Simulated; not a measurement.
# CuSn4: the cost of one run

Computed with an electronic-structure code (DFT PBE, scalar-relativistic, plane waves, PAW, unless a step's input says otherwise).

## 1. Starting point

Symmetry: I4/m, No. 87, tetragonal system. The conventional cell has a = 7.340 Å, b = 7.340 Å, c = 4.642 Å, α = 90.00°, β = 90.00°, γ = 90.00°. Around Cu (site symmetry 4/m) lie 12 Sn at 3.28 Å. Sn (site symmetry m) is surrounded by 9 Sn at 3.28 Å and 3 Cu at 3.28 Å.

Structure file:

```
Cu Sn
1.0
    -3.67011    3.67011    2.32118
     3.67011   -3.67011    2.32118
     3.67011    3.67011   -2.32118
Cu Sn
1 4
Direct
  0.00000 0.00000 0.00000
  0.20000 0.60000 0.80000
  0.80000 0.40000 0.20000
  0.40000 0.20000 0.60000
  0.60000 0.80000 0.40000
```


## 2. The guess as it stands, on a coarse mesh

Contents of input.yaml:

```yaml
crystal:
  lattice:
    - [-3.67010515, 3.67010515, 2.32117831]
    - [3.67010515, -3.67010515, 2.32117831]
    - [3.67010515, 3.67010515, -2.32117831]
  atoms:
    - { symbol: Cu, position: [0.0, 0.0, 0.0] }
    - { symbol: Sn, position: [0.2, 0.6, 0.8] }
    - { symbol: Sn, position: [0.8, 0.4, 0.2] }
    - { symbol: Sn, position: [0.4, 0.2, 0.6] }
    - { symbol: Sn, position: [0.6, 0.8, 0.4] }
basis:
  ecutwfc: 420
kpoints:
  mp_grid: { grid: [4, 4, 4] }
hamiltonian:
  xc: pbe
scf:
  occupations: { method: gaussian, width: 0.1 }
  lower_state_search: "off"
output:
  forces: true
  stress: true
  eigenvalues: true
```

Command:

```
$ dft run input.yaml --threads 1 --pin off --max-ram 2560MiB --backend cpu --events-out ev --progress --plain --runs-dir out
```

What time and memory should one allow on 1 thread of Arm Neoverse V2, shared host?

About 4.9 s, with a peak of 0.4 GiB.
